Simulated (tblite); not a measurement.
# TiHF3 (SMILES [H][Ti]([F])([F])[F]) at 3 levels

We compute a comparison of 3 runs (GFN2-xTB, GFN1-xTB, IPEA1-xTB) of TiHF3. Input form: a Python script.

Program for the calculation: tblite 0.8.0.

8 further runs of the same task are left out: 8 set aside as unsound or not needed.

### 1 The structure to begin with

TiHF3: 5 atoms, total charge 0, spin state singlet. As SMILES, `[H][Ti]([F])([F])[F]`. The Ti1–H2 distance was set to 2.847 Å, away from the relaxed value. At this shape a bond of the SMILES string is far longer than usual.

Bond lengths: Ti1–F3 1.711 Å, Ti1–F4 1.711 Å, Ti1–F5 1.711 Å. Angles: F3–Ti1–F4 109.6°, F3–Ti1–F5 109.6°, F4–Ti1–F5 109.7°.

### 2 Energy and gradient at GFN2-xTB (run 1)

Input file start.xyz:

```xyz
5
start geometry
Ti    -0.007332     0.011644    -1.242337
H      0.009030    -0.015140     1.604790
F      1.604858     0.020894    -1.816667
F     -0.821222     1.414004    -1.790217
F     -0.814422    -1.383786    -1.817117
```

Input file run.py:

```python
import json
import numpy as np
from tblite.interface import Calculator
from tblite.interface import symbols_to_numbers

symbols = list(map(str, np.loadtxt("start.xyz", skiprows=2, usecols=0, dtype=str, ndmin=1)))
numbers = np.array(symbols_to_numbers(symbols))
positions = np.loadtxt("start.xyz", skiprows=2, usecols=(1, 2, 3), ndmin=2) / 0.529177210903

tb = Calculator("GFN2-xTB", numbers, positions, charge=0, uhf=0)
tb.set("verbosity", 0)
tb.set("accuracy", 0.1)
wfn = tb.singlepoint()

print(f"E(total): {wfn.get('energy') * 627.5095:.8f} kcal/mol")
eps = np.atleast_2d(wfn.get("orbital-energies")) * 27.211386
occ = np.atleast_2d(wfn.get("orbital-occupations"))
filled = occ.sum(axis=0) if eps.shape[0] == 1 else occ[0]
homo = np.nonzero(filled > 0.5)[0].max()
print("  MO   occupation   energy/eV")
for i in range(max(0, homo - 4), min(eps.shape[1], homo + 5)):
    print(f"{i + 1:4d} {filled[i]:10.4f} {eps[0, i]:12.4f}")
mu = wfn.get("dipole") * 2.541746
print(f"|mu|: {np.linalg.norm(mu):.4f} D, components " + " ".join(f"{c:.4f}" for c in mu))
q = wfn.get("charges")
g = wfn.get("gradient")
print("atom     charge      dE/dx        dE/dy        dE/dz   (Eh/bohr)")
for i, s in enumerate(symbols):
    print(f"{s:<2}{i + 1:<3} {q[i]:9.4f} {g[i, 0]:12.7f} {g[i, 1]:12.7f} {g[i, 2]:12.7f}")
print(f"gradient norm {np.linalg.norm(g):.6f} Eh/bohr")
out = {k: np.asarray(wfn.get(k)).tolist() for k in ("energy", "gradient", "charges", "dipole", "orbital-energies", "orbital-occupations")}
out.update(symbols=symbols, positions=(positions * 0.529177210903).tolist())
json.dump(out, open("results.json", "w"))
```

Run with:

```
$ python run.py
```

The log of the run:

```text
E(total): -10368.67341828 kcal/mol
  MO   occupation   energy/eV
   9     2.0000     -14.9135
  10     2.0000     -14.8904
  11     2.0000     -14.8903
  12     2.0000     -14.7793
  13     2.0000     -11.2356
  14     0.0000      -9.3420
  15     0.0000      -9.3082
  16     0.0000      -9.3080
  17     0.0000      -7.9641
|mu|: 1.1482 D, components -0.0086 0.0105 -1.1481
atom     charge      dE/dx        dE/dy        dE/dz   (Eh/bohr)
Ti1      1.2420   -0.0001833    0.0002537   -0.0292733
H 2     -0.2023    0.0002912   -0.0004649    0.0497340
F 3     -0.3465   -0.0008650    0.0000594   -0.0068091
F 4     -0.3466    0.0003725   -0.0006324   -0.0068328
F 5     -0.3466    0.0003846    0.0007843   -0.0068189
gradient norm 0.058927 Eh/bohr
```

It took 0.16 s on 1 thread of Intel Xeon at 2.70GHz, shared host.

### 3 Energy and forces at GFN1-xTB (run 2)

Input file script.py:

```python
# GFN1-xTB energy and gradient
import json
import numpy as np
from tblite.interface import Calculator
from tblite.interface import symbols_to_numbers

geometry = """
Ti    -0.007332     0.011644    -1.242337
H      0.009030    -0.015140     1.604790
F      1.604858     0.020894    -1.816667
F     -0.821222     1.414004    -1.790217
F     -0.814422    -1.383786    -1.817117
"""
lines = [l.split() for l in geometry.strip().splitlines()]
symbols = [l[0] for l in lines]
numbers = np.array(symbols_to_numbers(symbols))
positions = np.array([l[1:4] for l in lines], float) / 0.529177210903

calc = Calculator("GFN1-xTB", numbers, positions, charge=0, uhf=0)
calc.set("accuracy", 0.1)
wfn = calc.singlepoint()

print(f"total energy: {wfn.get('energy') * 2625.4996:.8f} kJ/mol")
eps = np.atleast_2d(wfn.get("orbital-energies")) * 27.211386
occ = np.atleast_2d(wfn.get("orbital-occupations"))
filled = occ.sum(axis=0) if eps.shape[0] == 1 else occ[0]
homo = np.nonzero(filled > 0.5)[0].max()
print("  MO   occupation   energy/eV")
for i in range(max(0, homo - 4), min(eps.shape[1], homo + 5)):
    print(f"{i + 1:4d} {filled[i]:10.4f} {eps[0, i]:12.4f}")
mu = wfn.get("dipole") * 2.541746
print(f"|mu|: {np.linalg.norm(mu):.4f} D, components " + " ".join(f"{c:.4f}" for c in mu))
q = wfn.get("charges")
g = wfn.get("gradient")
print("atom     charge      dE/dx        dE/dy        dE/dz   (Eh/bohr)")
for i, s in enumerate(symbols):
    print(f"{s:<2}{i + 1:<3} {q[i]:9.4f} {g[i, 0]:12.7f} {g[i, 1]:12.7f} {g[i, 2]:12.7f}")
print(f"gradient norm {np.linalg.norm(g):.6f} Eh/bohr")
out = {k: np.asarray(wfn.get(k)).tolist() for k in ("energy", "gradient", "charges", "dipole", "orbital-energies", "orbital-occupations")}
out.update(symbols=symbols, positions=(positions * 0.529177210903).tolist())
json.dump(out, open("results.json", "w"))
```

Run with:

```
$ python script.py
```

The log of the run:

```text
------------------------------------------------------------
  cycle        total energy    energy error   density error
------------------------------------------------------------
      1     -15.26732275683  -1.5291518E+01   9.5772886E-01
      2     -13.95835314516   1.3089696E+00   1.6295680E+00
      3     -16.75156136510  -2.7932082E+00   5.9510931E-01
      4     -16.98374972611  -2.3218836E-01   3.7161899E-01
      5     -17.25823357671  -2.7448385E-01   1.5040667E-01
      6     -17.27144700143  -1.3213425E-02   9.9805244E-02
      7     -17.28775944900  -1.6312448E-02   5.1153276E-02
      8     -17.28919330230  -1.4338533E-03   3.8927016E-02
      9     -17.29271605235  -3.5227501E-03   1.2182593E-02
     10     -17.29287640208  -1.6034972E-04   2.3209072E-03
     11     -17.29288602738  -9.6252986E-06   2.6964988E-04
     12     -17.29288619490  -1.6751949E-07   1.5712877E-05
     13     -17.29288619512  -2.2330582E-10   1.1067988E-05
     14     -17.29288619530  -1.8384227E-10   2.0912037E-06
     15     -17.29288619531  -6.8034467E-12   6.3297299E-08
------------------------------------------------------------

 total:                                   0.005 sec
total energy: -45402.46578864 kJ/mol
  MO   occupation   energy/eV
   9     2.0000     -15.1150
  10     2.0000     -15.1060
  11     2.0000     -15.1058
  12     2.0000     -14.9741
  13     2.0000     -12.7353
  14     0.0000     -10.7321
  15     0.0000     -10.6631
  16     0.0000     -10.6629
  17     0.0000      -9.6370
|mu|: 0.3974 D, components -0.0040 0.0034 -0.3973
atom     charge      dE/dx        dE/dy        dE/dz   (Eh/bohr)
Ti1      1.0312   -0.0002219    0.0003122   -0.0351403
H 2     -0.0711    0.0003050   -0.0004919    0.0524547
F 3     -0.3200    0.0148045    0.0000889   -0.0058485
F 4     -0.3200   -0.0074806    0.0128971   -0.0056107
F 5     -0.3200   -0.0074070   -0.0128063   -0.0058552
gradient norm 0.068899 Eh/bohr
```

Wall time 0.22 s (1 thread of Intel Xeon at 2.70GHz, shared host).

### 4 Energy and gradient at IPEA1-xTB (run 3)

Input file molecule.xyz:

```xyz
5
TiHF3
Ti    -0.007332     0.011644    -1.242337
H      0.009030    -0.015140     1.604790
F      1.604858     0.020894    -1.816667
F     -0.821222     1.414004    -1.790217
F     -0.814422    -1.383786    -1.817117
```

Input file calc.py:

```python
import json
import numpy as np
from tblite.interface import Calculator
from tblite.interface import symbols_to_numbers

symbols = list(map(str, np.loadtxt("molecule.xyz", skiprows=2, usecols=0, dtype=str, ndmin=1)))
numbers = np.array(symbols_to_numbers(symbols))
positions = np.loadtxt("molecule.xyz", skiprows=2, usecols=(1, 2, 3), ndmin=2) / 0.529177210903

tb = Calculator("IPEA1-xTB", numbers, positions, charge=0, uhf=0)
tb.set("verbosity", 0)
tb.set("accuracy", 0.1)
tb.add("spin-polarization", 1.0)
result = tb.singlepoint()

print(f"Energy: {result.get('energy'):.8f} Eh")
eps = np.atleast_2d(result.get("orbital-energies")) * 27.211386
occ = np.atleast_2d(result.get("orbital-occupations"))
filled = occ.sum(axis=0) if eps.shape[0] == 1 else occ[0]
homo = np.nonzero(filled > 0.5)[0].max()
print("  MO   occupation   energy/eV")
for i in range(max(0, homo - 4), min(eps.shape[1], homo + 5)):
    print(f"{i + 1:4d} {filled[i]:10.4f} {eps[0, i]:12.4f}")
mu = result.get("dipole") * 2.541746
print(f"dipole: {np.linalg.norm(mu):.4f} D, components " + " ".join(f"{c:.4f}" for c in mu))
q = result.get("charges")
g = result.get("gradient")
print("atom     charge      dE/dx        dE/dy        dE/dz   (Eh/bohr)")
for i, s in enumerate(symbols):
    print(f"{s:<2}{i + 1:<3} {q[i]:9.4f} {g[i, 0]:12.7f} {g[i, 1]:12.7f} {g[i, 2]:12.7f}")
print(f"gradient norm {np.linalg.norm(g):.6f} Eh/bohr")
out = {k: np.asarray(result.get(k)).tolist() for k in ("energy", "gradient", "charges", "dipole", "orbital-energies", "orbital-occupations")}
out.update(symbols=symbols, positions=(positions * 0.529177210903).tolist())
json.dump(out, open("results.json", "w"))
```

Run with:

```
$ python calc.py
```

The log of the run:

```text
Energy: -17.91679169 Eh
  MO   occupation   energy/eV
   9     1.0000     -15.5024
  10     1.0000     -15.3185
  11     1.0000     -15.3184
  12     1.0000     -15.2155
  13     1.0000     -12.7286
  14     0.0000      -9.7340
  15     0.0000      -9.1691
  16     0.0000      -9.1688
  17     0.0000      -7.8615
dipole: 1.3771 D, components -0.0097 0.0126 -1.3770
atom     charge      dE/dx        dE/dy        dE/dz   (Eh/bohr)
Ti1      0.7704   -0.0001110    0.0001304   -0.0154850
H 2     -0.0488    0.0002027   -0.0003226    0.0345293
F 3     -0.2405    0.0142921    0.0000902   -0.0064216
F 4     -0.2405   -0.0072290    0.0124673   -0.0061919
F 5     -0.2405   -0.0071548   -0.0123652   -0.0064308
gradient norm 0.046575 Eh/bohr
```

Wall time 0.18 s (1 thread of Intel Xeon at 2.70GHz, shared host).

### 5 Overview of the runs

| run | level | spin polarization | energy (Eh) | dipole moment (D) | HOMO energy (eV) | LUMO energy (eV) | wall time |
| --- | --- | --- | --- | --- | --- | --- | --- |
| 1 | GFN2-xTB | – | -16.523532 | 1.15 | -11.24 | -9.34 | 0.16 s |
| 2 | GFN1-xTB | – | -17.292886 | 0.40 | -12.74 | -10.73 | 0.22 s |
| 3 | IPEA1-xTB | 1 | -17.916792 | 1.38 | -12.73 | -9.73 | 0.18 s |

### 6 Summary of results

| quantity | value |
| --- | --- |
| run 3: total energy | -17.91679 Eh |
| run 3: dipole moment | 1.38 D |
| run 3: HOMO energy | -12.73 eV |
| run 3: LUMO energy | -9.73 eV |
| run 3: HOMO–LUMO gap | 2.99 eV |
| run 3: largest force on an atom | 1.776 eV/Å |

The dipole moment (its size) runs from 0.40 D (GFN1-xTB) to 1.38 D (IPEA1-xTB). The HOMO–LUMO gap runs from 1.89 eV (GFN2-xTB) to 2.99 eV (IPEA1-xTB). Force-field and semi-empirical energies have zeros of their own, so their totals don't compare. All runs together took 0.56 s, the longest 0.22 s.
